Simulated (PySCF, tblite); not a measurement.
# C5H9BBrF: geometry, infrared bands and NMR shifts

Aim: predict the infrared bands and NMR shifts of C5H9BBrF (`C=C(CF)[C@@H](C)BBr`).

Programs: tblite 0.8.0 and PySCF 2.14.0, with density-fitted response routines of our own. Each step states its level of theory. These are calculated values for one molecule in the gas phase, unless marked as measured. Atoms are numbered from 0 throughout.

## (1) Starting geometry

17 atoms, charge 0, multiplicity 1; geometry from: force field or distance geometry start.

Bonds of the start (Å): C0–C1 1.34, C1–C2 1.47, C2–F3 1.41, C1–C4 1.48, C4–C5 1.52, C4–B6 1.60, B6–Br7 2.03, C0–H8 1.09, C0–H9 1.10, C2–H10 1.12, C2–H11 1.09, C4–H12 1.11, C5–H13 1.09, C5–H14 1.11, C5–H15 1.12, B6–H16 1.18.

## (2) Geometry optimisation with GFN2-xTB

What the job is given:

```
{"job": {"kind": "relax", "xc": "GFN2-xTB", "basis": "xTB"}, "charge": 0, "multiplicity": 1}
C     -1.545400     0.349900     1.403900
C     -0.812400    -0.034800     0.344800
C     -1.379100    -0.899100    -0.703300
F     -1.279300    -0.158500    -1.903800
C      0.603700     0.369500     0.238700
C      1.552100    -0.817700     0.190300
B      0.851700     1.351900    -1.003000
Br     2.040200     2.959600    -0.672900
H     -1.139300     0.978900     2.195400
H     -2.598600     0.033300     1.474500
H     -2.481400    -0.961500    -0.502500
H     -0.906500    -1.876200    -0.820600
H      0.883700     0.953400     1.142600
H      1.324900    -1.539800    -0.600000
H      1.520500    -1.261800     1.205500
H      2.579300    -0.381900     0.107200
H      0.779000     0.946900    -2.106600
```

Command:

```
OMP_NUM_THREADS=1 python probes_run.py task.json out
```

One launch serves the whole session: the jobs run in the order shown.

What it wrote:

```text
step      E/eV     max force
  0    -689.07149    2.336
  1    -689.33171    1.611
  2    -689.49652    1.086
  3    -689.56805    0.736
  4    -689.60500    0.534
  5    -689.62287    0.371
  6    -689.64061    0.332
  7    -689.64718    0.172
  8    -689.65085    0.183
  9    -689.65361    0.122
 10    -689.65620    0.148
 11    -689.65797    0.097
 12    -689.65913    0.102
 13    -689.65997    0.101
 14    -689.66074    0.098
 15    -689.66164    0.104
 16    -689.66281    0.117
 17    -689.66420    0.115
 18    -689.66549    0.100
 19    -689.66648    0.081
 20    -689.66736    0.071
 21    -689.66829    0.083
 22    -689.66937    0.089
 23    -689.67055    0.093
 24    -689.67180    0.086
 25    -689.67318    0.098
 26    -689.67483    0.122
 27    -689.67673    0.139
 28    -689.67869    0.115
 29    -689.68057    0.097
 30    -689.68233    0.104
 31    -689.68385    0.098
 32    -689.68508    0.087
 33    -689.68592    0.081
 34    -689.68639    0.068
 35    -689.68694    0.062
 36    -689.68734    0.043
 37    -689.68777    0.035
 38    -689.68798    0.041
 39    -689.68845    0.051
 40    -689.68893    0.053
 41    -689.68945    0.047
 42    -689.68980    0.047
 43    -689.69009    0.048
 44    -689.69043    0.044
 45    -689.69093    0.059
 46    -689.69156    0.072
 47    -689.69218    0.062
 48    -689.69271    0.050
 49    -689.69325    0.061
 50    -689.69383    0.058
 51    -689.69439    0.066
 52    -689.69487    0.062
 53    -689.69530    0.048
 54    -689.69577    0.051
 55    -689.69642    0.053
 56    -689.69698    0.054
 57    -689.69778    0.090
 58    -689.69892    0.122
 59    -689.70059    0.139
 60    -689.70274    0.127
 61    -689.70525    0.121
 62    -689.70772    0.122
 63    -689.70123    0.473
 64    -689.71196    0.121
 65    -689.71377    0.084
 66    -689.71673    0.074
 67    -689.71803    0.078
 68    -689.71922    0.081
 69    -689.72067    0.080
 70    -689.72218    0.095
 71    -689.72346    0.098
 72    -689.72434    0.167
 73    -689.72578    0.080
 74    -689.72719    0.055
 75    -689.72783    0.069
 76    -689.72837    0.066
 77    -689.72898    0.054
 78    -689.72963    0.052
 79    -689.73016    0.053
 80    -689.73060    0.056
 81    -689.73116    0.056
 82    -689.73192    0.054
 83    -689.73280    0.077
 84    -689.73369    0.077
 85    -689.73478    0.088
 86    -689.73627    0.104
 87    -689.73831    0.118
 88    -689.74034    0.133
 89    -689.74187    0.132
 90    -689.74324    0.120
 91    -689.74500    0.091
 92    -689.74683    0.099
 93    -689.74832    0.116
 94    -689.74999    0.175
 95    -689.75265    0.138
 96    -689.75706    0.132
 97    -689.76376    0.187
 98    -689.76695    0.262
 99    -689.77022    0.253
100    -689.77572    0.143
101    -689.77915    0.103
102    -689.78093    0.241
103    -689.78400    0.132
104    -689.78572    0.122
105    -689.78940    0.111
106    -689.79071    0.099
107    -689.79210    0.104
108    -689.79355    0.095
109    -689.79495    0.103
110    -689.79639    0.090
111    -689.79783    0.069
112    -689.79889    0.052
113    -689.79966    0.051
114    -689.79983    0.043
115    -689.80018    0.047
116    -689.80041    0.053
117    -689.80084    0.042
118    -689.80096    0.030
119    -689.80104    0.028
120    -689.80111    0.026
121    -689.80119    0.017
122    -689.80129    0.022
123    -689.80137    0.015
124    -689.80142    0.016
125    -689.80147    0.015
126    -689.80151    0.015
127    -689.80156    0.013
128    -689.80161    0.014
129    -689.80166    0.013
130    -689.80170    0.014
131    -689.80174    0.016
132    -689.80177    0.015
133    -689.80180    0.012
134    -689.80183    0.014
135    -689.80186    0.014
136    -689.80189    0.017
137    -689.80192    0.018
138    -689.80196    0.018
139    -689.80202    0.021
140    -689.80208    0.017
141    -689.80214    0.022
142    -689.80222    0.024
143    -689.80231    0.028
144    -689.80241    0.028
145    -689.80252    0.022
146    -689.80263    0.021
147    -689.80274    0.025
148    -689.80282    0.025
149    -689.80287    0.018
150    -689.80289    0.010
```

Relaxation path: (not every step is listed)

```tsv
step	energy from step 0 (eV)	largest force (eV/Å)
0	0.0000	2.3360
1	-0.2602	1.6106
2	-0.4250	1.0857
3	-0.4966	0.7360
4	-0.5335	0.5335
5	-0.5514	0.3706
6	-0.5691	0.3315
7	-0.5757	0.1724
8	-0.5794	0.1826
21	-0.5968	0.0832
34	-0.6149	0.0679
47	-0.6207	0.0618
60	-0.6312	0.1270
73	-0.6543	0.0798
86	-0.6648	0.1036
99	-0.6987	0.2532
112	-0.7274	0.0516
125	-0.7300	0.0149
138	-0.7305	0.0177
145	-0.7310	0.0216
146	-0.7311	0.0208
147	-0.7312	0.0247
148	-0.7313	0.0249
149	-0.7314	0.0175
150	-0.7314	0.0098
```

Distances of close pairs at the start and the end, largest changes first:

```tsv
bond	before (Å)	after (Å)	change (Å)
B6–Br7	2.026	1.862	-0.164
C1–C4	1.477	1.513	+0.036
C2–F3	1.414	1.380	-0.034
C1–C2	1.472	1.505	+0.033
C5–H15	1.119	1.087	-0.031
C2–H10	1.122	1.094	-0.029
C0–H9	1.102	1.077	-0.025
C0–C1	1.344	1.323	-0.022
```

The final coordinates are the input of the step that follows.

## (3) Vibrational analysis with GFN2-xTB

What the job is given:

```
{"job": {"kind": "ir", "xc": "GFN2-xTB", "basis": "xTB"}, "charge": 0, "multiplicity": 1}
C     -1.419978     0.411286     1.497380
C     -0.721191     0.046701     0.435272
C     -1.365666    -0.684214    -0.711654
F     -0.843081    -0.254738    -1.915007
C      0.751241     0.340973     0.253408
C      1.559683    -0.965056     0.201283
B      0.950391     1.276058    -1.020508
Br     0.091354     2.927722    -1.064255
H     -0.965192     0.923110     2.327372
H     -2.474371     0.209205     1.581502
H     -2.443443    -0.503422    -0.751606
H     -1.172391    -1.762428    -0.659959
H      1.069609     0.895176     1.147353
H      1.339536    -1.524248    -0.704772
H      1.333946    -1.590358     1.063866
H      2.623785    -0.740976     0.206303
H      1.678771     1.007239    -1.895886
```

What it wrote:

```text
mode    cm-1     km/mol
  1      44.8      1.58
  2      50.2      2.93
  3      82.8      2.89
  4     144.5     11.36
  5     170.1     25.54
  6     220.7      0.42
  7     248.7      1.12
  8     288.0      4.64
  9     339.6      5.14
 10     398.4      2.27
 11     494.0      1.74
 12     582.8      1.38
 13     672.1     44.98
 14     710.4     10.47
 15     726.8     42.84
 16     804.5     35.29
 17     900.1      9.86
 18     904.1     59.37
 19     949.2      1.80
 20     968.2      4.69
 21    1015.2      4.56
 22    1027.9     49.47
 23    1040.1     70.94
 24    1071.9     43.55
 25    1124.3     60.86
 26    1196.2     11.35
 27    1200.9     38.40
 28    1260.7      6.93
 29    1285.6      7.77
 30    1300.2      3.98
 31    1413.0      1.46
 32    1418.9      1.18
 33    1431.9      2.10
 34    1502.5      3.90
 35    1508.1      3.73
 36    1717.7     18.29
 37    2654.9     73.62
 38    2897.7     36.30
 39    2925.5     25.33
 40    2967.1     17.64
 41    3017.9     33.77
 42    3036.5     30.32
 43    3044.2     18.65
 44    3108.5     11.99
 45    3136.9     25.44
```

The strongest bands and the atoms that carry them (share of the mass-weighted mode):

```tsv
cm⁻¹	km/mol	atoms
672	45.0	H16 31 %, B6 29 %
727	42.8	B6 55 %, H16 16 %
904	59.4	B6 19 %, C4 13 %, H8 13 %, C2 10 %
1028	49.5	C2 52 %, F3 32 %
1040	70.9	H16 41 %, C4 16 %, B6 13 %, C5 11 %
1072	43.5	H12 22 %, H15 16 %, H14 15 %, H16 14 %
1124	60.9	C4 34 %, C5 16 %, H16 16 %, H13 12 %
2655	73.6	H16 92 %
```

## (4) NMR shieldings: PBE0/pcSseg-1

Settings changed since step 3:

```diff
@@ -1,2 +1,2 @@
-{"job": {"kind": "ir", "xc": "GFN2-xTB", "basis": "xTB"}, "charge": 0, "multiplicity": 1}
+{"job": {"kind": "nmr", "xc": "PBE0", "basis": "pcSseg-1"}, "charge": 0, "multiplicity": 1}
 C     -1.419978     0.411286     1.497380
```

With the program's defaults for keys left out, this is: GIAO PBE0/pcSseg-1 NMR shielding, non-relativistic, gas phase.

What it wrote:

```text
coarse grid: 65960 points
cycle   1  E = -2893.7569777210  dE = -3.393e-01  |g| = 8.525e-01  |ddm| = 3.764e+00
cycle   2  E = -2893.7392560751  dE =  1.772e-02  |g| = 7.364e-01  |ddm| = 9.167e-01
cycle   3  E = -2893.8135894542  dE = -7.433e-02  |g| = 2.121e-01  |ddm| = 6.404e-01
cycle   4  E = -2893.8202704452  dE = -6.681e-03  |g| = 4.898e-02  |ddm| = 1.624e-01
cycle   5  E = -2893.8206719989  dE = -4.016e-04  |g| = 1.292e-02  |ddm| = 5.129e-02
cycle   6  E = -2893.8207096792  dE = -3.768e-05  |g| = 4.489e-03  |ddm| = 1.548e-02
cycle   7  E = -2893.8207145182  dE = -4.839e-06  |g| = 1.017e-03  |ddm| = 4.665e-03
final grid: 140280 points
cycle   8  E = -2893.8208020270  dE =  2.193e-07  |g| = 1.500e-03  |ddm| = 3.260e-03
cycle   9  E = -2893.8208010680  dE =  9.590e-07  |g| = 2.462e-03  |ddm| = 3.509e-03
cycle  10  E = -2893.8208025695  dE = -1.502e-06  |g| = 2.326e-04  |ddm| = 2.230e-03
cycle  11  E = -2893.8208025831  dE = -1.361e-08  |g| = 2.428e-05  |ddm| = 2.387e-04
cycle  12  E = -2893.8208025832  dE = -6.958e-11  |g| = 7.746e-06  |ddm| = 2.155e-05
converged SCF energy = -2893.8208025832

GIAO shielding tensors (ppm)
atom      isotropic    diamagn.    paramagn.     s11        s22        s33       span
  0 C       69.876     252.279    -182.403    -31.625     88.368    152.885    184.511
  1 C       24.100     264.728    -240.628    -93.764     29.442    136.623    230.388
  2 C      100.910     240.905    -139.994     66.355     82.488    153.888     87.532
  3 F      405.617     474.471     -68.854    363.119    384.012    469.720    106.602
  4 C      139.726     248.343    -108.617    114.837    142.724    161.617     46.780
  5 C      167.674     246.498     -78.823    148.784    168.015    186.224     37.440
  6 B       22.972     189.045    -166.072    -29.761     -5.955    104.633    134.394
  7 Br    2117.261    3124.567   -1007.307   1424.528   2091.209   2836.045   1411.517
  8 H       26.300      31.997      -5.697     22.338     25.516     31.044      8.706
  9 H       26.547      30.859      -4.312     23.445     25.486     30.711      7.266
 10 H       26.687      29.014      -2.327     22.801     26.320     30.940      8.139
 11 H       26.385      28.846      -2.462     23.619     25.317     30.218      6.598
 12 H       29.390      33.088      -3.698     25.067     30.702     32.401      7.335
 13 H       29.978      30.319      -0.341     25.635     29.400     34.899      9.265
 14 H       30.588      30.092       0.496     25.994     28.832     36.937     10.944
 15 H       30.102      29.198       0.904     26.032     27.317     36.957     10.925
 16 H       24.315      28.859      -4.544     20.893     24.796     27.257      6.364
```

It took 1.8 min on 1 thread of AMD EPYC, shared host; peak memory 0.88 GiB.

Shifts follow as δ = σ(reference) − σ, with reference shieldings (ppm) from runs at the same level and on the same kind of geometry: 1H TMS 31.72, 13C TMS 186.9, 19F CFCl3 170.9, 11B BF3·OEt2 100.1, 79Br HBr 2622. The references are single molecules in the gas phase, so shifts against H2O, NH3, PH3, H3PO4 or CFCl3 are not on the usual liquid scales and can be off by tens of ppm. Atoms listed in one row are averaged.

```tsv
atoms	environment	σ (ppm)	δ (ppm)	δ scaled to CDCl3
C1	fully substituted alkene carbon	24.1	162.8	157.0
C0	terminal =CH2 carbon	69.9	117.0	112.3
C2	allylic sp3 CH2 bonded to F	100.9	86.0	82.0
C4	allylic sp3 CH bonded to B	139.7	47.2	44.2
C5	methyl carbon	167.7	19.3	16.9
H16	hydrogen on a boron bonded to C, Br	24.32	7.40	–
H8	hydrogen on a terminal =CH2 carbon	26.30	5.42	5.21
H11	hydrogen on an allylic sp3 CH2 bonded to F	26.38	5.33	5.13
H9	hydrogen on a terminal =CH2 carbon	26.55	5.17	4.98
H10	hydrogen on an allylic sp3 CH2 bonded to F	26.69	5.03	4.85
H12	hydrogen on an allylic sp3 CH bonded to B	29.39	2.33	2.30
H13, H14, H15	hydrogen on a methyl carbon	30.22	1.49	1.51
F3	fluorine on an sp3 carbon	405.6	-234.7	–
B6	boron bonded to C, Br, H	23.0	77.1	–
Br7	bromine bonded to B	2117	505	–
```

The scaled column applies a straight-line fit of computed shieldings to shifts measured in CDCl3, with any fitted terms for Cl, Br or S neighbours, and one for carbons that bear F (root-mean-square error 0.16 ppm for H, 1.9 ppm for C).

The run also stored atomic charges by several schemes (e):

```tsv
atoms	Mulliken	IAO	Hirshfeld	ESP fit
C0	-0.03	-0.33	-0.11	-0.60
C1	-0.48	0.02	0.00	0.04
C2	0.29	0.03	0.03	-0.03
F3	-0.33	-0.31	-0.08	-0.18
C4	-0.39	-0.25	-0.10	0.45
C5	-0.21	-0.41	-0.12	-0.50
B6	0.40	0.04	0.12	-0.08
Br7	-0.22	0.01	-0.05	-0.08
```

Mayer bond orders: C0–C1 2.00, C1–C2 1.00, C2–F3 0.85, C1–C4 1.02, C4–C5 1.04, C4–B6 0.92, B6–Br7 1.17.

Orbitals, density, ELF and potential are computed afterwards from the orbital file.

Frontier orbitals at PBE0/pcSseg-1, with the share of their density that lies nearest to each atom:

```tsv
orbital	energy (eV)	lies on
HOMO	-7.54	C0 34 %; C1 26 %
LUMO	-1.16	B6 47 %; Br7 13 %; H16 11 %
```

ELF in a plane through or near 6 of the atoms.

Ten even steps from '0' (0.00) to '9' (1.00):
```
0000000000000000000000000000
0000000000000000000000000000
0000000000000000000000000000
0000000000000000000000000000
0000000001576200000000000000
0000000006999800000000000000
0000025536999800133100000000
0000189996688202565222100000
0000299995376236786689950000
0000048864885781285799981000
0000000002774684486478840000
0000002454479523565211000000
0000038996532310001100000000
0000026775478765300000000000
0000000001563258751000000000
0000000003773358741000000000
0000000015788886520000000000
0000000003577653200000000000
0000000000122210000000000000
0000000000000000000000000000
```
The map spans 10.9 Å across and 11.2 Å up, centred on the molecule. Atoms in the plane (x, y in Å): C1 (0.8, 0.1), C4 (-0.6, 0.0), C5 (-1.5, 1.1), B6 (-1.2, -1.5), H14 (-1.0, 2.1), H15 (-2.5, 1.1).

On the surface of density 0.002 e/bohr³ the electrostatic potential runs from -0.84 V near F3 to 1.05 V near H10.

## (5) Results

```
                                                              quantity                                         value
                             strongest single infrared mode (GFN2-xTB)                          2655 cm⁻¹, 74 km/mol
                                          zero-point energy (GFN2-xTB)                                 81.5 kcal/mol
                                13C shifts against TMS (PBE0/pcSseg-1)            162.8, 117.0, 86.0, 47.2, 19.3 ppm
1H shifts against TMS (PBE0/pcSseg-1, means over atoms taken as alike)  7.40, 5.42, 5.33, 5.17, 5.03, 2.33, 1.49 ppm
                              19F shifts against CFCl3 (PBE0/pcSseg-1)                                    -234.7 ppm
                           11B shifts against BF3·OEt2 (PBE0/pcSseg-1)                                      77.1 ppm
                               79Br shifts against HBr (PBE0/pcSseg-1)                                       505 ppm
                                 surface potential, least and greatest                            -0.84 V and 1.05 V
```

What this shows: The optimisation took 150 steps and gained 0.731 eV; among the close pairs (by a distance rule), B6–Br7 changed most, from 2.026 to 1.862 Å. No mode is imaginary among the 45: a minimum at this level. The strongest single mode, at 2655 cm⁻¹, moves mainly H16. GFN2-xTB is a fitted tight-binding method: band positions and strengths are rough. Its intensities can rank the bands wrongly. C1 (fully substituted alkene carbon) lies farthest downfield among carbon, at 162.8 ppm; the olefinic region. At PBE0/pcSseg-1: The largest span, 1412 ppm, is at Br7, where the paramagnetic term is -1007 ppm. By nearest atom (PBE0/pcSseg-1), the HOMO sits on C0 34 %; C1 26 % and the LUMO on B6 47 %; Br7 13 %. Spin-orbit coupling is left out, which matters for shieldings and couplings at and beside the heavy atoms.
